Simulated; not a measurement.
# Co3Si4Ru: what a guessed cell relaxes into, part 3 of 4

Where does this trial cell of Co3Si4Ru go when cell and atoms are let free?

DFT PBE, scalar-relativistic, plane waves, PAW. Earlier steps stand in the parts before.

### 4 Final relaxation

The end of the coarse run is made exact in the group found at a tolerance of 0.06 Å and reduced to its primitive cell.

Input file input.yaml:

```yaml
crystal:
  lattice:
    - [4.0329970978, 0.0, 0.0]
    - [0.0, 4.0329970978, 0.0]
    - [0.0, 0.0, 5.6062543216]
  atoms:
    - { symbol: Co, position: [0.0, 0.0, 0.0], spin: 0.57 }
    - { symbol: Co, position: [0.5, 0.5, 0.0], spin: 0.57 }
    - { symbol: Co, position: [0.5, 0.5, 0.5], spin: 0.57 }
    - { symbol: Si, position: [0.0, 0.5, 0.2389271758] }
    - { symbol: Si, position: [0.0, 0.5, 0.7610728242] }
    - { symbol: Si, position: [0.5, 0.0, 0.2389271758] }
    - { symbol: Si, position: [0.5, 0.0, 0.7610728242] }
    - { symbol: Ru, position: [0.0, 0.0, 0.5], spin: 0.22 }
basis:
  ecutwfc: 420
kpoints:
  mp_grid: { grid: [10, 10, 8] }
hamiltonian:
  xc: pbe
scf:
  occupations: { method: gaussian, width: 0.1 }
output:
  forces: true
  stress: true
  eigenvalues: true
  populations: true
magnetization:
  spin_polarized: true
relax:
  adjacent_minimum: "off"
  f_tol: 0.01
  max_steps: 80
  cell: { stress_tol: 0.05 }
```

Command:

```console
$ dft run input.yaml --threads 1 --pin off --max-ram 2560MiB --backend cpu --events-out ev --progress --plain --runs-dir out
```

Log:

```text
Warning: RAYON_NUM_THREADS=1 ignored (pool sized by the plan → 1); use --threads N
Engine: dft, aarch64-unknown-linux-gnu
Pseudopotentials: kind: paw
Pseudopotential: Co, paw, valence charge 17, recommended cutoff 420 eV (normal), Co.paw
Pseudopotential: Si, paw, valence charge 4, recommended cutoff 420 eV (normal), Si.paw
Pseudopotential: Ru, paw, valence charge 16, recommended cutoff 420 eV (normal), Ru.paw
Functional definition: PBE
  parameter kappa = 0.804
  parameter beta = 0.06672455060314922
  exchange = pbe_x(kappa = kappa, mu = beta*pi^2/3)
  correlation = pbe_c(beta = beta)
Crystal: 8 atoms, lattice volume = 91.186 Å³
Basis set: ecut = 420 eV, 1803 PW (Γ), exchange–correlation on 54×54×80 points (8 copies of the dense FFT grid, shifted against one another)
Bands: 51, of which v1, the nominal top of the filled ones, is band 42 counted from 1 (41 counted from 0)
Symmetry: 16 space group operations
Space group: P4/mmm (ITA 123), of the structure as read, at distance tolerance 4.5e-5 Å
Magnetic group: BNS 123.339 (UNI 999), of the structure as read, at distance tolerance 4.5e-5 Å
k-points: 105 of 800
Non-local potential: Co, projectors of the file, l = 0: 3, l = 1: 2, l = 2: 3, l = 3: 1
Non-local potential: Si, projectors of the file, l = 0: 2, l = 1: 2, l = 2: 2
Non-local potential: Ru, projectors of the file, l = 0: 3, l = 1: 2, l = 2: 2, l = 3: 1
PAW form: soft (Blöchl's): semilocal exchange-correlation on the pseudo side does not see the compensation charge
PAW one-centre angular grid: Co, 590 points (default); XC on 64 Gauss nodes
PAW one-centre angular grid: Si, 110 points (default); XC on 64 Gauss nodes
PAW one-centre angular grid: Ru, 590 points (default); XC on 64 Gauss nodes
Initial density: superposition of atomic densities (chi_scale 0.1, normalization cell)
Starting moments: Σ|m| = 1.93 μB on 4 of 8 sites
Initial wavefunctions: pseudopotential atomic-orbital guess
Functional: x = pbe(κ = 0.804, μ = 0.2195149727645171), c = pbe(β = 0.06672455060314922)
SCF iter   1: F=—  HF=-23800.368559 eV  |F-HF|=—  |Δ(HF+E_count)|=         —  Δρ=5.17e-2 (↑4.01e-2 ↓5.17e-2)  dr2=6.73e0  dr2_m=2.05e-1  M=1.857 μB ∫|m|=1.982 μB  β_m=0.30  ethr=3.10e-3  ⟨swp⟩=7.3  Hψ=40774  notcnv=0  defer=6
Mixer restart at iter 1: flushing history
preconditioner: auto → Kerker (q_TF=auto, 2.686 Å⁻¹)  [metal: Δε(μ)=0.001 eV  Ē_g=6.681 eV  σ=0.100 eV  W_gap=0.00  n_scr=28 (ndim 8)  ℏωp=27.8 eV  f_vac=0.000  D(μ)=6.97/eV (n_scr^D=90)]
spin=Collinear: Kerker preconditioning applied to the charge; magnetization (m = ρ↑ − ρ↓) channel mixes plain (no charge-response kernel on spin).
SCF iter   2: F=—  HF=-23798.925474 eV  |F-HF|=—  |Δ(HF+E_count)|=    1.44e0  Δρ=2.65e-2 (↑2.65e-2 ↓2.34e-2)  dr2=2.82e0  dr2_m=8.19e-2  M=1.811 μB ∫|m|=1.956 μB  β_m=0.37  ethr=3.10e-3  ⟨swp⟩=2.4  Hψ=17701  notcnv=0  defer=543
SCF iter   3: F=—  HF=-23801.041807 eV  |F-HF|=—  |Δ(HF+E_count)|=    2.12e0  Δρ=1.80e-2 (↑1.80e-2 ↓1.58e-2)  dr2=1.45e0  dr2_m=2.69e-2  M=1.815 μB ∫|m|=1.953 μB  β_m=0.66  ethr=3.10e-3  ⟨swp⟩=2.1  Hψ=13740  notcnv=0  defer=540
SCF iter   4: F=—  HF=-23803.486808 eV  |F-HF|=—  |Δ(HF+E_count)|=    2.45e0  Δρ=1.93e-2 (↑1.59e-2 ↓1.93e-2)  dr2=1.27e0  dr2_m=7.05e-3  M=1.743 μB ∫|m|=1.902 μB  β_m=0.77  ethr=1.75e-3  ⟨swp⟩=2.9  Hψ=17230  notcnv=0  defer=564
SCF iter   5: F=—  HF=-23803.551163 eV  |F-HF|=—  |Δ(HF+E_count)|=   6.44e-2  Δρ=1.25e-2 (↑1.25e-2 ↓9.33e-3)  dr2=2.26e-1  dr2_m=3.87e-3  M=1.719 μB ∫|m|=1.873 μB  β_m=0.88  ethr=1.53e-3  ⟨swp⟩=3.0  Hψ=18349  notcnv=0  defer=564
SCF iter   6: F=—  HF=-23803.650645 eV  |F-HF|=—  |Δ(HF+E_count)|=         —  Δρ=8.58e-3 (↑6.82e-3 ↓8.58e-3)  dr2=1.11e-1  dr2_m=7.37e-3  M=1.728 μB ∫|m|=1.882 μB  β_m=0.88  ethr=2.72e-4  ⟨swp⟩=2.2  Hψ=16455  notcnv=0  defer=541
Mixer restart at iter 6: flushing history
SCF iter   7: F=—  HF=-23803.700915 eV  |F-HF|=—  |Δ(HF+E_count)|=   5.03e-2  Δρ=1.47e-2 (↑1.47e-2 ↓1.09e-2)  dr2=3.25e-1  dr2_m=4.49e-3  M=1.763 μB ∫|m|=1.913 μB  β_m=0.58  ethr=1.34e-4  ⟨swp⟩=2.1  Hψ=20901  notcnv=0  defer=541  recentre
SCF iter   8: F=—  HF=-23803.650866 eV  |F-HF|=—  |Δ(HF+E_count)|=   5.00e-2  Δρ=4.58e-3 (↑2.60e-3 ↓4.58e-3)  dr2=2.51e-2  dr2_m=2.54e-3  M=1.747 μB ∫|m|=1.902 μB  β_m=0.74  ethr=1.34e-4  ⟨swp⟩=2.0  Hψ=22131  notcnv=0  defer=542
SCF iter   9: F=—  HF=-23803.650880 eV  |F-HF|=—  |Δ(HF+E_count)|=   1.47e-5  Δρ=1.42e-3 (↑1.42e-3 ↓1.15e-3)  dr2=3.11e-3  dr2_m=2.36e-4  M=1.773 μB ∫|m|=1.930 μB  β_m=0.64  ethr=3.02e-5  ⟨swp⟩=2.0  Hψ=17759  notcnv=0  defer=542
SCF iter  10: F=—  HF=-23803.650561 eV  |F-HF|=—  |Δ(HF+E_count)|=   3.20e-4  Δρ=7.83e-4 (↑7.83e-4 ↓7.32e-4)  dr2=1.25e-3  dr2_m=7.20e-6  M=1.767 μB ∫|m|=1.926 μB  β_m=0.58  ethr=3.74e-6  ⟨swp⟩=2.0  Hψ=18937  notcnv=0  defer=542
SCF iter  11: F=—  HF=-23803.650611 eV  |F-HF|=—  |Δ(HF+E_count)|=   5.08e-5  Δρ=4.04e-4 (↑3.51e-4 ↓4.04e-4)  dr2=3.33e-4  dr2_m=4.83e-6  M=1.767 μB ∫|m|=1.926 μB  β_m=0.79  ethr=1.51e-6  ⟨swp⟩=2.0  Hψ=12133  notcnv=0  defer=542
SCF iter  12: F=—  HF=-23803.650609 eV  |F-HF|=—  |Δ(HF+E_count)|=   2.81e-6  Δρ=1.38e-4 (↑9.79e-5 ↓1.38e-4)  dr2=3.17e-5  dr2_m=6.08e-7  M=1.767 μB ∫|m|=1.927 μB  β_m=0.62  ethr=4.01e-7  ⟨swp⟩=2.0  Hψ=13794  notcnv=0  defer=542
SCF iter  13: F=—  HF=-23803.650591 eV  |F-HF|=—  |Δ(HF+E_count)|=   1.73e-5  Δρ=5.30e-5 (↑5.30e-5 ↓4.86e-5)  dr2=5.07e-6  dr2_m=3.18e-7  M=1.767 μB ∫|m|=1.927 μB  β_m=0.58  ethr=3.82e-8  ⟨swp⟩=2.0  Hψ=19356  notcnv=0  defer=542
SCF iter  14: F=—  HF=-23803.650592 eV  |F-HF|=—  |Δ(HF+E_count)|=   2.06e-7  Δρ=1.63e-5 (↑1.07e-5 ↓1.63e-5)  dr2=2.56e-7  dr2_m=4.56e-8  M=1.767 μB ∫|m|=1.927 μB  β_m=0.79  ethr=6.10e-9  ⟨swp⟩=2.0  Hψ=13061  notcnv=0  defer=542
SCF iter  15: F=—  HF=-23803.650592 eV  |F-HF|=—  |Δ(HF+E_count)|=   5.18e-8  Δρ=8.75e-6 (↑4.74e-6 ↓8.75e-6)  dr2=1.05e-7  dr2_m=9.58e-9  M=1.767 μB ∫|m|=1.927 μB  β_m=0.77  ethr=3.08e-10  ⟨swp⟩=2.0  Hψ=19287  notcnv=0  defer=542
SCF iter  16: F=—  HF=-23803.650592 eV  |F-HF|=—  |Δ(HF+E_count)|=   9.46e-9  Δρ=5.36e-6 (↑3.86e-6 ↓5.36e-6)  dr2=5.39e-8  dr2_m=1.94e-9  M=1.767 μB ∫|m|=1.927 μB  β_m=0.88  ethr=1.26e-10  ⟨swp⟩=2.0  Hψ=12424  notcnv=0  defer=542
SCF iter  17: F=-23803.650592 eV  HF=-23803.650592 eV  |F-HF|=2.48e-8  |Δ(HF+E_count)|=   3.24e-9  Δρ=4.06e-6 (↑1.92e-6 ↓4.06e-6)  dr2=2.74e-8  dr2_m=1.41e-9  M=1.767 μB ∫|m|=1.927 μB  ethr=6.50e-11  ⟨swp⟩=8.7  Hψ=41149  notcnv=0
SCF 1 converged in 17 iterations: F = -23803.650592 eV  dr2 = 2.74e-8
relax step   1: F+E_penalty+E_count = -23803.65059156 eV  Δ(F+E_penalty+E_count) = +0.000e0 eV  max|allowed force component| = 6.602e-3 eV/Å  Δτ_max = 0.0000 Å  P = -0.735 GPa  Ω = 91.186 Å³  (17 SCF iters, dr2 threshold 1.00e-7 eV, accepted)
[... 19 lines left out ...]
relax step   2: F+E_penalty+E_count = -23803.65195921 eV  Δ(F+E_penalty+E_count) = -1.368e-3 eV  max|allowed force component| = 1.953e-3 eV/Å  Δτ_max = 0.0004 Å  P = -0.227 GPa  Ω = 90.975 Å³  energy of the carried Pulay correction = +1.123e-4 eV  (11 SCF iters, dr2 threshold 8.00e-7 eV, accepted)
[... 15 lines left out ...]
relax step   3: F+E_penalty+E_count = -23803.65225887 eV  Δ(F+E_penalty+E_count) = -2.997e-4 eV  max|allowed force component| = 3.316e-3 eV/Å  Δτ_max = 0.0001 Å  P = +0.016 GPa  Ω = 90.879 Å³  energy of the carried Pulay correction = +1.630e-4 eV  (9 SCF iters, dr2 threshold 2.95e-7 eV, accepted)
[... 18 lines left out ...]
relax step   4: F+E_penalty+E_count = -23803.65208835 eV  Δ(F+E_penalty+E_count) = +1.705e-4 eV  max|allowed force component| = 3.411e-3 eV/Å  Δτ_max = 0.0000 Å  P = +0.014 GPa  Ω = 90.879 Å³  stress off target by 3.66e-2 GPa  SCF on the basis re-selected at this cell (its energy is not comparable with the rows above)  (13 SCF iters)
basis re-selected at this cell: Δ(F+E_penalty+E_count) = +1.705e-4 eV, ΔP = -0.001 GPa vs the last step (what re-selecting the basis moved, of the pressure what is left beyond the Pulay correction that the steps carried, after the strain that the cell walked since its last selection, with what the two solves' SCF thresholds leave and, on support functions, any second-order correction that the steps lacked; it is no measure of the basis error at this ecutwfc). This SCF's stress stands 3.66e-2 GPa from its target on what of the cell is left free (relax.cell.stress_tol is 5.00e-2 GPa) and its largest allowed force component is 3.41e-3 eV/Å (relax.f_tol is 1.00e-2 eV/Å): within both
SCF converged after 13 iterations
Magnetization: 1.7964 μB (42.3982 up, 40.6018 down)
Absolute magnetization: 1.9536 μB (∫|ρ↑−ρ↓|, with the PAW one-centre terms)
Spin contamination: 0.0387 ħ² per cell (⟨S²⟩ above its minimum at these occupations)
Per-site moments (μB) at R_I (Å): [(0.461461106389018, 0.9974458510422537), (0.565800810775993, 0.9974458510422537), (0.603791935199032, 1.0266213225110268), (0.0035988504949976065, 0.997445851042254), (0.00359885049499769, 0.9974458510422537), (0.003598850494996857, 0.997445851042254), (0.0035988504949969625, 0.9974458510422537), (0.19518038632321144, 1.0266213225110268)]
Free energy (F): -23803.652088 eV
Harris-Foulkes:  -23803.652088 eV  (|F-HF|=2.18e-11)
Internal energy: -23803.620726 eV  (E = F + TS)
E sigma→0 (E₀):  -23803.636407 eV
Entropy (-TS):   -0.031362 eV (-3.920 meV/atom)
Fermi energy:    17.742400 eV
--- Per-component energies (eV) ---
  E_band       = -772.755908
  E_kinetic    = 2068.411050
  E_local      = -12263.185786  (includes V_loc(G=0)·N_el)
  E_nonlocal   = 1812.961554
  E_hartree    = 5189.362888
  E_xc         = -899.333845
  E_vxc        = -1057.105202  (∫ρ·V_xc dr)
  E_paw        = -10065.328268  (= ΣΔE_a)
  E_vpaw       = -1712.563149  (= ΣTr[D̂ρ^β])
  E_aug_tail   = 0.000038  (compensation charges beyond the density's cutoff)
  E_ewald      = -9646.508359
  E_smearing   = -0.031362  (= −TS)
  E_closure    = 0.000000  (closes the sum)
  Σ components = -23803.652088   (vs F -23803.652088, Δ=0.00e0)
--- Forces (eV/Å), atoms counted from 1 ---
  atom   1  Co     0.00000000     0.00000000     0.00000000
  atom   2  Co     0.00000000     0.00000000    -0.00000000
  atom   3  Co    -0.00000000     0.00000000     0.00000000
  atom   4  Si    -0.00000000     0.00000000     0.00341137
  atom   5  Si     0.00000000     0.00000000    -0.00341137
  atom   6  Si    -0.00000000     0.00000000     0.00341137
  atom   7  Si     0.00000000     0.00000000    -0.00341137
  atom   8  Ru    -0.00000000     0.00000000     0.00000000
  max |Σ_I F_I| component: 3.47e-18 eV/Å
--- Stress (GPa, compression-positive) ---
        0.003428       0.000000      -0.000000
        0.000000       0.003428      -0.000000
       -0.000000      -0.000000       0.036596
  P = ⅓ Tr σ = 0.0145 GPa (0.145 kbar)
--- Band table (eV; the first three rows and the last of 210) ---
  k-point 0 ↑: bands = ["-77.8197", "-77.7569", "-77.7203", "-55.3019", "-41.1597", "-41.1128", "-41.1128", "-41.0873", "-41.0873", "-41.0794", "-41.0367", "-41.0367", "-41.0193", "-25.4377", "-25.3796", "-25.3796", "3.8393", "7.7767", "8.9648", "9.1215", "11.4370", "11.4370", "11.4727", "12.6800", "12.6800", "13.0611", "13.3339", "13.8062", "14.3000", "14.8284", "14.8284", "15.4548", "15.4548", "15.4615", "16.1586", "16.3103", "16.3103", "16.5361", "16.6588", "16.7836", "17.2805", "17.5210", "19.2809", "19.2938", "19.2938", "19.3278", "19.9436", "20.4667", "20.4667", "20.8855", "21.7933"]
[... 3 lines left out ...]
--- Relaxed structure (3 steps of the walk, 3 accepted, 1 SCFs on fresh bases) ---
  F+E_penalty+E_count = -23803.65208835 eV   max|allowed force component| = 3.411e-3 eV/Å   (the final SCF, on the basis selected at the relaxed cell)
  cell:  # Å, volume = 90.8792 Å³
    - [4.021013961967138, 8.62837201163612e-35, 0.0]
    - [8.62837201163612e-35, 4.021013961967138, 0.0]
    - [0.0, 0.0, 5.620738500284037]
  atoms:
    - { symbol: Co, position: [-5.367696390496334e-35, -3.7278907924874083e-36, 2.417394284781747e-21] }
    - { symbol: Co, position: [0.5, 0.5, 2.417394284781747e-21] }
    - { symbol: Co, position: [0.5, 0.5, 0.5000000000000001] }
    - { symbol: Si, position: [5.2231276779807924e-36, 0.5, 0.2390147957210242] }
    - { symbol: Si, position: [1.1285686589922788e-34, 0.5, 0.7609852042789761] }
    - { symbol: Si, position: [0.5, 2.2413979823477815e-36, 0.2390147957210242] }
    - { symbol: Si, position: [0.5, -2.1635757116992988e-35, 0.7609852042789761] }
    - { symbol: Ru, position: [1.1052511247155787e-35, 1.415665799774147e-35, 0.5000000000000001] }
--- Löwdin populations: 8 sites ---
  site symbol       q [e]    m [muB]
     0     Co     16.6199     0.4335
     1     Co     16.6498     0.5428
     2     Co     16.5825     0.5744
     3     Si      4.0015     0.0269
     4     Si      4.0015     0.0269
     5     Si      4.0015     0.0269
     6     Si      4.0015     0.0269
     7     Ru     16.1276     0.2077
  spilling = 0.012218 (of n_electrons = 83.000000)
```

Wall time 7.1 min (1 thread of Arm Neoverse V2, shared host); peak memory 0.91 GiB.

Relaxation path:

| step | E - E(step 1) (eV/cell) | largest force component (eV/Å) | pressure (GPa) | volume (Å³) |
| --- | --- | --- | --- | --- |
| 1 | 0.0000 | 0.0066 | -0.74 | 91.19 |
| 2 | -0.0014 | 0.0020 | -0.23 | 90.98 |
| 3 | -0.0017 | 0.0033 | 0.02 | 90.88 |
| 4 | -0.0015 | 0.0034 | 0.01 | 90.88 |

Step 1 is the start. Step 4 repeats the geometry before it on a plane-wave basis chosen anew for that cell, so its energy need not be comparable with the rows above.

|  | before | after | change |
| --- | --- | --- | --- |
| a (Å) | 4.033 | 4.021 | -0.3 % |
| b (Å) | 4.033 | 4.021 | -0.3 % |
| c (Å) | 5.606 | 5.621 | +0.3 % |
| volume (Å³/atom) | 11.40 | 11.36 | -0.3 % |
| shortest distance (Å) | 2.421 | 2.418 | -0.1 % |
| space group (0.01 Å) | P4/mmm | P4/mmm | same |

The run keeps the 16 symmetry operations of the start, so it could not have lowered the symmetry.

Per atom:

```
atom  moment in the atom's sphere (μB)  Löwdin electrons
 Co1                              0.46             16.62
 Co2                              0.57             16.65
 Co3                              0.60             16.58
 Si4                              0.00              4.00
 Si5                              0.00              4.00
 Si6                              0.00              4.00
 Si7                              0.00              4.00
 Ru8                              0.20             16.13
```

The Löwdin counts miss 1.01 of the 83 electrons, which the atomic orbitals do not span, so they are no charges.

[end of part 3 of 4]
